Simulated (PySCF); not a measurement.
**C2H7BOSi: core binding energies at several levels of theory**

How much do the core binding energies of C2H7BOSi (`B/C=C/O[SiH3]`) depend on the level of theory, and what does each level cost?

Programs: PySCF 2.14.0, with density-fitted response routines of our own. Each step states its level of theory. These are calculated values for one molecule in the gas phase, unless marked as measured. Atoms are numbered from 0 throughout.

## (1) The molecule as given

12 atoms, charge 0, multiplicity 1; geometry from: GFN2-xTB. The atoms were then displaced at random by about 0.01 Å, so the start is not that level's minimum.

Bonds of the start (Å): B0–C1 1.55, C1–C2 1.35, C2–O3 1.29, O3–Si4 1.67, B0–H5 1.18, B0–H6 1.16, C1–H7 1.08, C2–H8 1.11, Si4–H9 1.43, Si4–H10 1.48, Si4–H11 1.47.

## (2) Optimising the geometry at PBE0-D3(BJ)/def2-SVP

The job: settings as JSON, then the geometry in Å.

```
{"job": {"xc": "PBE0", "basis": "def2-SVP", "d3": "d3bj", "grid": 1, "shake": 0.01, "kind": "geom"}, "charge": 0, "multiplicity": 1}
B      2.712420     0.160990     0.419220
C      1.421330    -0.179070    -0.361330
C      0.172800     0.052020     0.106650
O     -0.880930    -0.258880    -0.563540
Si    -2.512100    -0.113250    -0.258970
H      2.597970     0.691320     1.467180
H      3.755300    -0.035780    -0.040890
H      1.486680    -0.633320    -1.343060
H      0.041290     0.521160     1.106000
H     -3.046530    -0.686830    -1.458910
H     -2.865690    -0.852510     0.972820
H     -2.842840     1.305870    -0.054210
```

Launch:

```bash
$ OMP_NUM_THREADS=1 python probes_run.py task.json out
```

This one command runs all jobs of the session in turn.

Output:

```text
step   0  E = -469.40702249  max force = 0.041585
step   1  E = -469.41413239  max force = 0.012865
step   2  E = -469.41470030  max force = 0.007147
step   3  E = -469.41490219  max force = 0.003302
step   4  E = -469.41488454  max force = 0.003119
step   5  E = -469.41493607  max force = 0.002137
step   6  E = -469.41496625  max force = 0.000748
step   7  E = -469.41497633  max force = 0.000563
step   8  E = -469.41497875  max force = 0.000241
optimisation converged
```

Run time: 34 s. Hardware: 1 thread of Arm Neoverse V1, shared host; peak memory 0.44 GiB.

Along the way:

```tsv
step	energy from step 0 (eV)	largest force component (eV/Å)
0	0.0000	2.1384
1	-0.1935	0.6615
2	-0.2089	0.3675
3	-0.2144	0.1698
4	-0.2139	0.1604
5	-0.2153	0.1099
6	-0.2162	0.0385
7	-0.2164	0.0290
8	-0.2165	0.0124
```

Close pairs (by a distance rule), those that changed most:

```tsv
bond	before (Å)	after (Å)	change (Å)
B0–H6	1.157	1.210	+0.053
Si4–H9	1.433	1.483	+0.050
C2–O3	1.287	1.332	+0.045
B0–H5	1.180	1.214	+0.034
O3–Si4	1.666	1.693	+0.028
B0–C1	1.547	1.520	-0.027
Si4–H11	1.471	1.491	+0.020
C1–H7	1.084	1.096	+0.012
```

The end geometry stands in the next job.

```tsv
at the end point	value
point group (found at 0.08 Å tolerance)	Cs
rotational constants (GHz, main isotopes)	22.564, 1.541, 1.467
dipole moment (D)	3.28
```

## (3) X-ray photoelectron lines: SCAN, X2C

The job: settings as JSON, then the geometry in Å.

```
{"job": {"kind": "xps"}, "charge": 0, "multiplicity": 1}
B      2.618080     0.304391     0.502080
C      1.495181    -0.161738    -0.409350
C      0.214086     0.004663    -0.003664
O     -0.845799    -0.367372    -0.719002
Si    -2.468436    -0.194536    -0.266155
H      2.340397     0.815031     1.568007
H      3.783316     0.182160     0.199568
H      1.646673    -0.633434    -1.386486
H      0.003856     0.472809     0.971325
H     -3.251298    -0.759129    -1.392160
H     -2.712454    -0.947635     0.997576
H     -2.773636     1.250534    -0.060323
```

With the program's defaults for keys left out, this is: delta-SCF UKS SCAN, pcX-2 on the ionised atom, pcseg-1 elsewhere, spin-free X2C.

Output:

```text
ground state, core basis on atom 0 (B), 140 functions
  cycle   1  E = -470.39398323  |g| = 6.23e-01
  cycle   2  E = -470.23201976  |g| = 1.04e+00
  cycle   3  E = -470.48067309  |g| = 1.09e-01
  cycle   4  E = -470.48318131  |g| = 4.66e-02
  cycle   5  E = -470.48366917  |g| = 2.19e-02
  cycle   6  E = -470.48378688  |g| = 1.03e-02
  cycle   7  E = -470.48381322  |g| = 2.33e-03
  cycle   8  E = -470.48381535  |g| = 4.86e-04
  E(ground) = -470.52404723 Eh
hole in B 1s of atom 0
  cycle   1  E = -462.89645577  |g| = 1.15e+00
  cycle   2  E = -461.16008317  |g| = 1.85e+00
  cycle   3  E = -463.09431170  |g| = 5.74e-01
  cycle   4  E = -463.19456042  |g| = 5.13e-01
  cycle   5  E = -463.31554314  |g| = 1.17e-01
  cycle   6  E = -463.32193145  |g| = 6.77e-02
  cycle   7  E = -463.32445375  |g| = 3.34e-02
  cycle   8  E = -463.32554709  |g| = 1.77e-02
  cycle   9  E = -463.32601206  |g| = 2.08e-02
  cycle  10  E = -463.32652155  |g| = 7.25e-03
  cycle  11  E = -463.32658281  |g| = 1.76e-03
  cycle  12  E = -463.32658617  |g| = 6.52e-04
  cycle  13  E = -463.32658692  |g| = 2.30e-04
  E(ion) = -463.36651531 Eh   <S^2> = 1.0291   hole on atom = 1.000   binding energy = 194.766 eV
ground state, core basis on atom 1 (C), 140 functions
  cycle   1  E = -470.49350041  |g| = 5.86e-02
  cycle   2  E = -470.49299230  |g| = 4.64e-02
  cycle   3  E = -470.49291747  |g| = 4.96e-02
  cycle   4  E = -470.49361283  |g| = 8.00e-03
  cycle   5  E = -470.49362579  |g| = 7.44e-04
  cycle   6  E = -470.49362550  |g| = 2.25e-04
  E(ground) = -470.53260180 Eh
hole in C 1s of atom 1
  cycle   1  E = -459.27029249  |g| = 1.51e+00
  cycle   2  E = -458.38897277  |g| = 1.93e+00
  cycle   3  E = -459.71869643  |g| = 5.57e-01
  cycle   4  E = -459.75832779  |g| = 4.79e-01
  cycle   5  E = -459.84802685  |g| = 7.41e-02
  cycle   6  E = -459.85011613  |g| = 1.25e-02
  cycle   7  E = -459.85018162  |g| = 9.08e-03
  cycle   8  E = -459.85022960  |g| = 2.98e-03
  cycle   9  E = -459.85023761  |g| = 1.26e-03
  cycle  10  E = -459.85024051  |g| = 4.11e-04
  E(ion) = -459.88874703 Eh   <S^2> = 0.7763   hole on atom = 1.000   binding energy = 289.634 eV
ground state, core basis on atom 2 (C), 140 functions
  cycle   1  E = -470.49582821  |g| = 5.90e-02
  cycle   2  E = -470.49553666  |g| = 3.88e-02
  cycle   3  E = -470.49535083  |g| = 4.64e-02
  cycle   4  E = -470.49592219  |g| = 9.32e-03
  cycle   5  E = -470.49594548  |g| = 9.99e-04
  cycle   6  E = -470.49594509  |g| = 4.05e-04
  E(ground) = -470.53466422 Eh
hole in C 1s of atom 2
  cycle   1  E = -459.15953468  |g| = 1.51e+00
  cycle   2  E = -456.73068058  |g| = 2.43e+00
  cycle   3  E = -459.31401243  |g| = 8.01e-01
  cycle   4  E = -459.57753555  |g| = 5.74e-01
  cycle   5  E = -459.65561954  |g| = 4.19e-01
  cycle   6  E = -459.73290695  |g| = 1.07e-01
  cycle   7  E = -459.73875658  |g| = 4.94e-02
  cycle   8  E = -459.74022682  |g| = 1.19e-02
  cycle   9  E = -459.74054629  |g| = 9.01e-03
  cycle  10  E = -459.74088817  |g| = 5.33e-03
  cycle  11  E = -459.74099682  |g| = 2.66e-03
  cycle  12  E = -459.74101102  |g| = 8.63e-04
  cycle  13  E = -459.74101114  |g| = 3.40e-04
  E(ion) = -459.77856251 Eh   <S^2> = 0.8861   hole on atom = 1.000   binding energy = 292.688 eV
ground state, core basis on atom 3 (O), 140 functions
  cycle   1  E = -470.52525927  |g| = 1.07e-01
  cycle   2  E = -470.52167061  |g| = 1.39e-01
  cycle   3  E = -470.52493202  |g| = 6.60e-02
  cycle   4  E = -470.52592444  |g| = 1.10e-02
  cycle   5  E = -470.52595391  |g| = 2.21e-03
  cycle   6  E = -470.52595572  |g| = 3.22e-04
  E(ground) = -470.56201491 Eh
hole in O 1s of atom 3
  cycle   1  E = -449.87470681  |g| = 2.23e+00
  cycle   2  E = -448.62273394  |g| = 2.57e+00
  cycle   3  E = -450.33513429  |g| = 7.83e-01
  cycle   4  E = -450.45071772  |g| = 6.81e-01
  cycle   5  E = -450.71340110  |g| = 9.41e-02
  cycle   6  E = -450.71685484  |g| = 3.28e-02
  cycle   7  E = -450.71743320  |g| = 8.08e-03
  cycle   8  E = -450.71746892  |g| = 3.12e-03
  cycle   9  E = -450.71747733  |g| = 1.24e-03
  cycle  10  E = -450.71748176  |g| = 8.98e-04
  cycle  11  E = -450.71748828  |g| = 5.60e-04
  cycle  12  E = -450.71749167  |g| = 2.30e-04
  E(ion) = -450.75398663 Eh   <S^2> = 0.7646   hole on atom = 1.000   binding energy = 539.004 eV
ground state, core basis on atom 4 (Si), 151 functions
  cycle   1  E = -470.58984826  |g| = 3.02e-01
  cycle   2  E = -470.58480619  |g| = 1.88e-01
  cycle   3  E = -470.58085665  |g| = 2.23e-01
  cycle   4  E = -470.59112121  |g| = 3.60e-02
  cycle   5  E = -470.59148542  |g| = 1.07e-02
  cycle   6  E = -470.59151292  |g| = 1.27e-03
  cycle   7  E = -470.59151385  |g| = 4.40e-04
  E(ground) = -470.58891314 Eh
hole in Si 1s of atom 4
  cycle   1  E = -401.61665955  |g| = 4.35e+00
  cycle   2  E = -399.28849254  |g| = 2.66e+00
  cycle   3  E = -387.02634604  |g| = 4.13e+00
  cycle   4  E = -402.31328393  |g| = 7.06e-01
  cycle   5  E = -402.61134078  |g| = 3.72e-01
  cycle   6  E = -402.65223595  |g| = 1.88e-01
  cycle   7  E = -402.66698018  |g| = 5.25e-02
  cycle   8  E = -402.66843529  |g| = 2.79e-02
  cycle   9  E = -402.66877885  |g| = 1.09e-02
  cycle  10  E = -402.66883993  |g| = 1.61e-03
  cycle  11  E = -402.66884229  |g| = 3.32e-04
  E(ion) = -402.67407974 Eh   <S^2> = 0.7524   hole on atom = 1.000   binding energy = 1848.057 eV
hole in Si 2p of atom 4
  cycle   1  E = -466.27647340  |g| = 1.23e+00
  cycle   2  E = -464.15453544  |g| = 1.68e+00
  cycle   3  E = -465.75559951  |g| = 1.05e+00
  cycle   4  E = -466.52270018  |g| = 3.52e-01
  cycle   5  E = -466.57362917  |g| = 2.33e-01
  cycle   6  E = -466.59437006  |g| = 4.59e-02
  cycle   7  E = -466.59523465  |g| = 3.37e-02
  cycle   8  E = -466.59576876  |g| = 1.23e-02
  cycle   9  E = -466.59584796  |g| = 2.01e-03
  cycle  10  E = -466.59584979  |g| = 6.60e-04
  cycle  11  E = -466.59584989  |g| = 1.14e-04
  E(ion) = -466.60410496 Eh   <S^2> = 0.7516   hole on atom = 1.003   binding energy = 108.432 eV
  2p3/2 = 108.175 eV   2p1/2 = 108.801 eV
```

Wall time 31 s (1 thread of Arm Neoverse V1, shared host); peak memory 0.54 GiB.

Binding energies by hole, beside the orbital energy of the ground state; the difference holds orbital relaxation and, for a density functional, its self-interaction error:

```tsv
hole	stands for	environment	ΔSCF (eV; 2p as the shell's mean)	−ε (eV)	⟨S²⟩
B1s on B0	B0	boron bonded to C, 2 H	194.77 (doubtful)	179.5	1.029
C1s on C1	C1	β carbon of an enol-ether or enamine type C=C	289.63	273.1	0.776
C1s on C2	C2	alkene carbon bearing oxygen	292.69 (doubtful)	276.1	0.886
O1s on O3	O3	oxygen bonded to C, Si	539.00	517.9	0.765
Si1s on Si4	Si4	silicon bonded to O, 3 H	1848.06	1794.7	0.752
Si2p on Si4	Si4	silicon bonded to O, 3 H	108.38	97.5	0.752
```

Doubtful: the ion did not converge, its hole moved, or its ⟨S²⟩ is well above 0.75.

With the spin-orbit splitting: Si4 2p3/2 108.18, 2p1/2 108.80 eV. The table gives each 2p level as the mean over the whole 2p shell (two parts 2p3/2, one part 2p1/2), which differs a little from the single hole in the log.

## (4) Core-electron binding energies: B3LYP, X2C

The job, as its differences from that of step 3:

```diff
@@ -1,2 +1,2 @@
-{"job": {"kind": "xps"}, "charge": 0, "multiplicity": 1}
+{"job": {"kind": "xps", "xc": "B3LYP"}, "charge": 0, "multiplicity": 1}
 B      2.618080     0.304391     0.502080
```

Level: delta-SCF UKS B3LYP, pcX-2 on the ionised atom, pcseg-1 elsewhere, spin-free X2C.

Output:

```text
ground state, core basis on atom 0 (B), 140 functions
  cycle   1  E = -470.52702539  |g| = 6.31e-01
  cycle   2  E = -470.41022215  |g| = 9.86e-01
  cycle   3  E = -470.61235937  |g| = 7.58e-02
  cycle   4  E = -470.61331551  |g| = 4.11e-02
  cycle   5  E = -470.61369635  |g| = 1.74e-02
  cycle   6  E = -470.61376795  |g| = 3.48e-03
  cycle   7  E = -470.61377189  |g| = 1.06e-03
  cycle   8  E = -470.61377103  |g| = 9.92e-05
  E(ground) = -470.61375562 Eh
hole in B 1s of atom 0
  cycle   1  E = -463.01097197  |g| = 1.16e+00
  cycle   2  E = -461.57960372  |g| = 1.77e+00
  cycle   3  E = -463.25978468  |g| = 5.32e-01
  cycle   4  E = -463.37042770  |g| = 4.00e-01
  cycle   5  E = -463.43613643  |g| = 9.26e-02
  cycle   6  E = -463.43996208  |g| = 4.50e-02
  cycle   7  E = -463.44099901  |g| = 1.66e-02
  cycle   8  E = -463.44128317  |g| = 5.85e-03
  cycle   9  E = -463.44140604  |g| = 4.84e-03
  cycle  10  E = -463.44152770  |g| = 2.52e-03
  cycle  11  E = -463.44159159  |g| = 1.59e-03
  cycle  12  E = -463.44159343  |g| = 3.33e-04
  E(ion) = -463.44157347 Eh   <S^2> = 0.8507   hole on atom = 1.000   binding energy = 195.165 eV
ground state, core basis on atom 1 (C), 140 functions
  cycle   1  E = -470.62114139  |g| = 4.24e-02
  cycle   2  E = -470.62108471  |g| = 2.08e-02
  cycle   3  E = -470.62106787  |g| = 2.28e-02
  cycle   4  E = -470.62119330  |g| = 4.81e-03
  cycle   5  E = -470.62119755  |g| = 4.61e-04
  E(ground) = -470.62114335 Eh
hole in C 1s of atom 1
  cycle   1  E = -459.40219177  |g| = 1.52e+00
  cycle   2  E = -458.74425441  |g| = 1.83e+00
  cycle   3  E = -459.89418841  |g| = 4.44e-01
  cycle   4  E = -459.92316182  |g| = 3.65e-01
  cycle   5  E = -459.97353834  |g| = 5.02e-02
  cycle   6  E = -459.97442252  |g| = 1.66e-02
  cycle   7  E = -459.97456778  |g| = 3.59e-03
  cycle   8  E = -459.97457766  |g| = 1.15e-03
  cycle   9  E = -459.97458024  |g| = 4.79e-04
  E(ion) = -459.97452545 Eh   <S^2> = 0.7633   hole on atom = 1.000   binding energy = 289.709 eV
ground state, core basis on atom 2 (C), 140 functions
  cycle   1  E = -470.62323227  |g| = 4.60e-02
  cycle   2  E = -470.62302111  |g| = 3.64e-02
  cycle   3  E = -470.62320643  |g| = 2.31e-02
  cycle   4  E = -470.62334169  |g| = 6.17e-03
  cycle   5  E = -470.62334819  |g| = 5.99e-04
  cycle   6  E = -470.62334949  |g| = 9.25e-05
  E(ground) = -470.62334886 Eh
hole in C 1s of atom 2
  cycle   1  E = -459.29223074  |g| = 1.51e+00
  cycle   2  E = -458.34375489  |g| = 2.04e+00
  cycle   3  E = -459.75877552  |g| = 4.62e-01
  cycle   4  E = -459.78537489  |g| = 3.91e-01
  cycle   5  E = -459.86060266  |g| = 9.42e-02
  cycle   6  E = -459.86372408  |g| = 2.39e-02
  cycle   7  E = -459.86404656  |g| = 5.73e-03
  cycle   8  E = -459.86413025  |g| = 3.33e-03
  cycle   9  E = -459.86420143  |g| = 2.02e-03
  cycle  10  E = -459.86423133  |g| = 7.61e-04
  cycle  11  E = -459.86423196  |g| = 2.13e-04
  E(ion) = -459.86425684 Eh   <S^2> = 0.7966   hole on atom = 1.000   binding energy = 292.770 eV
ground state, core basis on atom 3 (O), 140 functions
  cycle   1  E = -470.65142153  |g| = 7.12e-02
  cycle   2  E = -470.65087669  |g| = 6.50e-02
  cycle   3  E = -470.65135188  |g| = 3.98e-02
  cycle   4  E = -470.65163876  |g| = 6.53e-03
  cycle   5  E = -470.65164922  |g| = 1.25e-03
  cycle   6  E = -470.65164936  |g| = 1.14e-04
  E(ground) = -470.65159181 Eh
hole in O 1s of atom 3
  cycle   1  E = -450.01706347  |g| = 2.24e+00
  cycle   2  E = -449.27990880  |g| = 2.37e+00
  cycle   3  E = -450.68051048  |g| = 5.79e-01
  cycle   4  E = -450.71559581  |g| = 5.05e-01
  cycle   5  E = -450.85295539  |g| = 4.88e-02
  cycle   6  E = -450.85375774  |g| = 1.16e-02
  cycle   7  E = -450.85382776  |g| = 3.09e-03
  cycle   8  E = -450.85383289  |g| = 8.77e-04
  cycle   9  E = -450.85383341  |g| = 2.85e-04
  E(ion) = -450.85376525 Eh   <S^2> = 0.7570   hole on atom = 1.000   binding energy = 538.726 eV
ground state, core basis on atom 4 (Si), 151 functions
  cycle   1  E = -470.69162579  |g| = 1.75e-01
  cycle   2  E = -470.69059359  |g| = 1.04e-01
  cycle   3  E = -470.69067152  |g| = 9.36e-02
  cycle   4  E = -470.69233724  |g| = 1.57e-02
  cycle   5  E = -470.69238871  |g| = 5.00e-03
  cycle   6  E = -470.69239451  |g| = 4.21e-04
  E(ground) = -470.69228950 Eh
hole in Si 1s of atom 4
  cycle   1  E = -401.75642670  |g| = 4.39e+00
  cycle   2  E = -400.03974415  |g| = 2.46e+00
  cycle   3  E = -393.08293883  |g| = 2.77e+00
  cycle   4  E = -402.72423492  |g| = 4.46e-01
  cycle   5  E = -402.75456635  |g| = 4.07e-01
  cycle   6  E = -402.81934778  |g| = 1.08e-01
  cycle   7  E = -402.82579928  |g| = 1.82e-02
  cycle   8  E = -402.82597043  |g| = 1.08e-02
  cycle   9  E = -402.82601970  |g| = 4.83e-03
  cycle  10  E = -402.82603104  |g| = 9.05e-04
  cycle  11  E = -402.82603117  |g| = 3.66e-04
  E(ion) = -402.82592100 Eh   <S^2> = 0.7518   hole on atom = 1.000   binding energy = 1846.738 eV
hole in Si 2p of atom 4
  cycle   1  E = -466.38640950  |g| = 1.22e+00
  cycle   2  E = -464.59699332  |g| = 1.55e+00
  cycle   3  E = -466.13896647  |g| = 8.67e-01
  cycle   4  E = -466.65380438  |g| = 2.84e-01
  cycle   5  E = -466.69370689  |g| = 1.76e-01
  cycle   6  E = -466.70701430  |g| = 3.88e-02
  cycle   7  E = -466.70793558  |g| = 2.16e-02
  cycle   8  E = -466.70812146  |g| = 7.90e-03
  cycle   9  E = -466.70815429  |g| = 1.86e-03
  cycle  10  E = -466.70815612  |g| = 4.90e-04
  E(ion) = -466.70804480 Eh   <S^2> = 0.7521   hole on atom = 1.002   binding energy = 108.417 eV
  2p3/2 = 108.160 eV   2p1/2 = 108.781 eV
```

Wall time 36 s (1 thread of Arm Neoverse V1, shared host); peak memory 0.55 GiB.

The holes in one table. −ε is the ground-state orbital energy:

```tsv
hole	stands for	environment	ΔSCF (eV; 2p as the shell's mean)	−ε (eV)	⟨S²⟩
B1s on B0	B0	boron bonded to C, 2 H	195.17 (doubtful)	183.2	0.851
C1s on C1	C1	β carbon of an enol-ether or enamine type C=C	289.71	276.4	0.763
C1s on C2	C2	alkene carbon bearing oxygen	292.77	279.4	0.797
O1s on O3	O3	oxygen bonded to C, Si	538.73	522.1	0.757
Si1s on Si4	Si4	silicon bonded to O, 3 H	1846.74	1804.2	0.752
Si2p on Si4	Si4	silicon bonded to O, 3 H	108.37	100.0	0.752
```

Doubtful: the ion did not converge, its hole moved, or its ⟨S²⟩ is well above 0.75.

With the spin-orbit splitting: Si4 2p3/2 108.16, 2p1/2 108.78 eV. The table gives each 2p level as the mean over the whole 2p shell (two parts 2p3/2, one part 2p1/2), which differs a little from the single hole in the log.

(Continued in part 2 of 4.)
